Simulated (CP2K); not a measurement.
**C6HF5 (pentafluorobenzene): PM3**

What is the energy change on altering one bond length of C6HF5 (pentafluorobenzene) at PM3? 

The calculation is run with CP2K 2026.2.

2 further runs of the same task are left out: 2 that didn't finish.

## Step 1: The molecule

C6HF5: 12 atoms, total charge 0, spin state singlet. SMILES: `Fc1cc(F)c(F)c(F)c1F`. Geometry: relaxed at GFN2-xTB.

Bond lengths: F1–C2 1.333 Å, C2–C3 1.384 Å, C3–C4 1.384 Å, C4–F5 1.333 Å, C4–C6 1.393 Å, C6–F7 1.333 Å, C6–C8 1.393 Å, C8–F9 1.331 Å, C2–C10 1.393 Å, C8–C10 1.393 Å, C10–F11 1.333 Å, C3–H12 1.078 Å. Some angles: F1–C2–C3 119.5°, F1–C2–C10 119.5°, C3–C2–C10 121.0°, C2–C3–C4 119.2°, C3–C4–F5 119.4°, C3–C4–C6 121.0°, F5–C4–C6 119.5°, C4–C6–F7 120.8°, C4–C6–C8 119.3°, F7–C6–C8 119.9°.

## Step 2: Energy and forces at PM3

qs.inp

```
&global
  project qs
  run_type ENERGY_FORCE
  print_level MEDIUM
&end global

&force_eval
  method QUICKSTEP
  &dft
    &qs
      method PM3
      eps_default 1.0E-10
      &se
        &coulomb
          cutoff [angstrom] 50
          rc_range [angstrom] 0
        &end coulomb
        &exchange
          cutoff [angstrom] 50
          rc_range [angstrom] 0
        &end exchange
      &end se
    &end qs
    ! cluster boundary conditions
    &poisson
      periodic NONE
      poisson_solver ANALYTIC
    &end poisson
    ! SCF settings
    &scf
      scf_guess ATOMIC
      eps_scf 1.0E-07
      max_scf 30
      &ot
        minimizer DIIS
        preconditioner FULL_SINGLE_INVERSE
      &end ot
      &outer_scf
        eps_scf 1.0E-07
        max_scf 8
      &end outer_scf
    &end scf
    &print
      &moments
        periodic F
        reference COM
        max_moment 1
      &end moments
      &mo_cubes
        nlumo 5
        nhomo -1
        write_cube F
      &end mo_cubes
      &hirshfeld OFF
      &end hirshfeld
    &end print
  &end dft
  &subsys
    ! box in angstrom
    &cell
      abc 14.5 14.8 12.6
      periodic NONE
    &end cell
    &coord
      UNIT bohr
      F      3.8927224    -3.3699864     0.0509281
      C      1.9988767    -1.7088793     0.0156091
      C      2.3147066     0.5749681    -1.2173805
      C      0.3415680     2.2900646    -1.2470681
      F      0.6339086     4.4938632    -2.4319830
      C     -1.9430542     1.7492439    -0.0582603
      F     -3.8376369     3.4085368    -0.0918785
      C     -2.2383617    -0.5562409     1.1778474
      F     -4.4139656    -1.0950396     2.3207160
      C     -0.2659412    -2.2979637     1.2202717
      F     -0.5579794    -4.5014221     2.4046198
      H      4.0751566     1.0128554    -2.1434030
    &end coord
    &topology
      &center_coordinates
      &end center_coordinates
    &end topology
  &end subsys
  ! extra output
  &print
    &forces ON
    &end forces
  &end print
&end force_eval
```

Command:

```sh
$ OMP_NUM_THREADS=1 cp2k.psmp -i qs.inp -o qs.out
```

The program printed:

```text
CP2K| version string:                                       CP2K version 2026.2
[...]
 GLOBAL| Method name                                                        CP2K
[...]
 GLOBAL| Run type                                                   ENERGY_FORCE
[...]
                             - Atoms:                                         12
[...]
                             - Spherical basis functions:                     45
[...]
 Number of electrons:                                                         60
[...]
     1 OT DIIS     0.80E-01    0.0     0.18947499       -97.0849330269 -9.71E+01
[...]
    30 OT DIIS     0.80E-01    0.0     0.00000008      -107.5638592222 -5.17E-12
  *** SCF run converged in    30 steps ***
  Core-core repulsion energy [eV]:                           7645.34144511824798
  Core Hamiltonian energy [eV]:                             -4928.98329289279900
  Two-electron integral energy [eV]:                       -11286.63922922621714
  Electronic energy [eV]:                                  -10572.30290750590757
  Total energy [eV]:                                        -2926.96146238765959
  Atomic reference energy [eV]:                              2918.85671081900682
  Heat of formation [kcal/mol]:                              -186.90002602263039
[...]
 SE_DIPOLE| Moment [Debye]         -1.28108551      -0.31797034       0.67356279
 SE_DIPOLE| Derivative [a.u.]       0.00000000       0.00000000       0.00000000
 *** WARNING in qs_scf_post_se.F:140 :: Printing of MO cube files not ***
 *** implemented for Semi-Empirical method.                           ***
 ENERGY| Total FORCE_EVAL ( QS ) energy [hartree]           -107.563859222194623
 FORCES| Atomic forces [hartree/bohr]
 FORCES|   Atom     x               y               z               |f|
 FORCES|      1  6.09835121E-03 -7.24913159E-03  1.02401202E-03   9.52829454E-03
 FORCES|      2  1.33206531E-02 -8.65536010E-03 -1.16503809E-03   1.59283512E-02
 FORCES|      3  7.41798619E-03  1.69619317E-03 -3.86548169E-03   8.53495981E-03
 FORCES|      4  4.19496791E-03  1.30978795E-02 -8.01868917E-03   1.59201627E-02
 FORCES|      5 -4.94038986E-04  8.78302028E-03 -4.05636080E-03   9.68708330E-03
 FORCES|      6 -1.30056812E-02  9.09660730E-03  9.27071911E-04   1.58982852E-02
 FORCES|      7 -4.22504099E-03  4.76869141E-03 -6.13961485E-04   6.40065136E-03
 FORCES|      8 -1.50046156E-02 -3.41761697E-03  7.68675142E-03   1.72018820E-02
 FORCES|      9 -6.97157749E-03 -1.84695108E-03  3.74703424E-03   8.12738498E-03
 FORCES|     10 -3.38272871E-03 -1.34205462E-02  7.82976502E-03   1.59015450E-02
 FORCES|     11 -5.64681904E-06 -5.81881226E-03  2.83124207E-03   6.47105399E-03
 FORCES|     12  1.20573714E-02  2.96602653E-03 -6.32634544E-03   1.39355720E-02
 FORCES| Sum    -6.66133815E-16 -3.19189120E-15  9.71445147E-16
[...]
```

Run time: 1.9 s. Hardware: 1 thread of Intel Xeon Platinum 8488C (Sapphire Rapids), shared host; peak memory 0.18 GiB.

## Step 3: The distorted shape at the same level

qs.inp

```
&GLOBAL
  PROJECT_NAME qs
  RUN_TYPE ENERGY_FORCE
  PRINT_LEVEL MEDIUM
&END GLOBAL

&FORCE_EVAL
  METHOD QS
  &DFT
    CHARGE 0
    MULTIPLICITY 1
    &QS
      METHOD PM3
      EPS_DEFAULT 1.0E-10
      &SE
        &COULOMB
          CUTOFF [angstrom] 50
          RC_RANGE [angstrom] 0
        &END COULOMB
        &EXCHANGE
          CUTOFF [angstrom] 50
          RC_RANGE [angstrom] 0
        &END EXCHANGE
      &END SE
    &END QS
    ! cluster boundary conditions
    &POISSON
      PERIODIC NONE
      POISSON_SOLVER ANALYTIC
    &END POISSON
    ! SCF settings
    &SCF
      SCF_GUESS ATOMIC
      EPS_SCF 1.0E-07
      MAX_SCF 30
      &OT ON
        MINIMIZER DIIS
        PRECONDITIONER FULL_SINGLE_INVERSE
      &END OT
      &OUTER_SCF
        EPS_SCF 1.0E-07
        MAX_SCF 8
      &END OUTER_SCF
    &END SCF
    &PRINT
      &MOMENTS
        PERIODIC F
        REFERENCE COM
        MAX_MOMENT 1
      &END MOMENTS
      &MO_CUBES
        NLUMO 5
        NHOMO -1
        WRITE_CUBE F
      &END MO_CUBES
      &HIRSHFELD OFF
      &END HIRSHFELD
    &END PRINT
  &END DFT
  &SUBSYS
    ! box in angstrom
    &CELL
      ABC [angstrom] 14.5 14.9 12.6
      PERIODIC NONE
    &END CELL
    &COORD
      UNIT bohr
      F      3.9219168    -3.1497180    -0.0674651
      C      2.0280711    -1.4886110    -0.1027841
      C      2.3439010     0.7952364    -1.3357737
      C      0.3707624     2.5103330    -1.3654613
      F      0.6631030     4.7141316    -2.5503763
      C     -1.9138598     1.9695123    -0.1766535
      F     -3.8084425     3.6288052    -0.2102717
      C     -2.2091673    -0.3359725     1.0594542
      F     -4.3847712    -0.8747712     2.2023227
      C     -0.2367468    -2.0776953     1.1018785
      F     -0.5579794    -4.5014221     2.4046198
      H      4.1043510     1.2331238    -2.2617962
    &END COORD
    &TOPOLOGY
      &CENTER_COORDINATES
      &END CENTER_COORDINATES
    &END TOPOLOGY
  &END SUBSYS
  ! extra output
  &PRINT
    &FORCES ON
    &END FORCES
  &END PRINT
&END FORCE_EVAL
```

Command:

```sh
$ OMP_NUM_THREADS=1 cp2k.psmp qs.inp > qs.out
```

The program printed:

```text
CP2K| version string:                                       CP2K version 2026.2
[...]
 GLOBAL| Method name                                                        CP2K
[...]
 GLOBAL| Run type                                                   ENERGY_FORCE
[...]
                             - Atoms:                                         12
[...]
                             - Spherical basis functions:                     45
[...]
 Number of electrons:                                                         60
[...]
     1 OT DIIS     0.80E-01    0.0     0.19130356       -97.1746771997 -9.72E+01
[...]
    28 OT DIIS     0.80E-01    0.0     0.00000007      -107.5477692225 -3.18E-12
  *** SCF run converged in    28 steps ***
  Core-core repulsion energy [eV]:                           7596.41120878786751
  Core Hamiltonian energy [eV]:                             -4927.98992172868657
  Two-electron integral energy [eV]:                       -11189.88983657571953
  Electronic energy [eV]:                                  -10522.93484001654724
  Total energy [eV]:                                        -2926.52363122867882
  Atomic reference energy [eV]:                              2918.85671081900682
  Heat of formation [kcal/mol]:                              -176.80339883869760
[...]
 SE_DIPOLE| Moment [Debye]         -1.32397819      -0.65192090       0.85257043
 SE_DIPOLE| Derivative [a.u.]       0.00000000       0.00000000       0.00000000
 *** WARNING in qs_scf_post_se.F:140 :: Printing of MO cube files not ***
 *** implemented for Semi-Empirical method.                           ***
 ENERGY| Total FORCE_EVAL ( QS ) energy [hartree]           -107.547769222460886
 FORCES| Atomic forces [hartree/bohr]
 FORCES|   Atom     x               y               z               |f|
 FORCES|      1  4.84675130E-03 -6.98547404E-03  1.40409119E-03   8.61738463E-03
 FORCES|      2  7.77019956E-03 -1.79087735E-02  5.56547759E-03   2.02996234E-02
 FORCES|      3  6.99400174E-03  2.08135031E-03 -3.87992399E-03   8.26449573E-03
 FORCES|      4  4.36379738E-03  1.35256022E-02 -8.29376388E-03   1.64551257E-02
 FORCES|      5 -5.62322228E-04  8.31894089E-03 -3.80426050E-03   9.16479033E-03
 FORCES|      6 -1.26322131E-02  9.24641199E-03  7.02681125E-04   1.56704404E-02
 FORCES|      7 -4.34047055E-03  4.82280765E-03 -5.93166175E-04   6.51544353E-03
 FORCES|      8 -1.19596981E-02 -1.52223155E-02  1.21615900E-02   2.28617047E-02
 FORCES|      9 -5.71389489E-03 -2.27777879E-03  3.44564735E-03   7.05048627E-03
 FORCES|     10 -1.49445058E-02 -1.00747696E-01  5.47642172E-02   1.15639768E-01
 FORCES|     11  1.40547799E-02  1.02202956E-01 -5.51301391E-02   1.16971420E-01
 FORCES|     12  1.21235747E-02  2.94396903E-03 -6.34245078E-03   1.39955243E-02
 FORCES| Sum     7.07767178E-16  9.71445147E-16  2.49800181E-16
[...]
```

Run time: 1.9 s. Hardware: 1 thread of Intel Xeon Platinum 8488C (Sapphire Rapids), shared host; peak memory 0.19 GiB.

## Step 4: Results

At PM3:

```
                                                           quantity            value
                                          first shape: total energy    -107.56386 Eh
                                         first shape: dipole moment           1.48 D
             first shape: heat of formation at this unrelaxed shape  -186.9 kcal/mol
                              first shape: largest force on an atom       0.885 eV/Å
                                      distorted shape: total energy    -107.54777 Eh
                                     distorted shape: dipole moment           1.70 D
         distorted shape: heat of formation at this unrelaxed shape  -176.8 kcal/mol
                          distorted shape: largest force on an atom       6.015 eV/Å
energy change with the C10–F11 bond stretched from 1.333 to 1.466 Å         0.438 eV
```

In words: With the C10–F11 bond stretched from 1.333 to 1.466 Å the energy rises by 0.44 eV (42.2 kJ/mol). The first shape isn't relaxed at this level, so the change isn't measured from a minimum. The largest force (first shape) is 0.88 eV/Å: the shape isn't a stationary point for this species at this level.
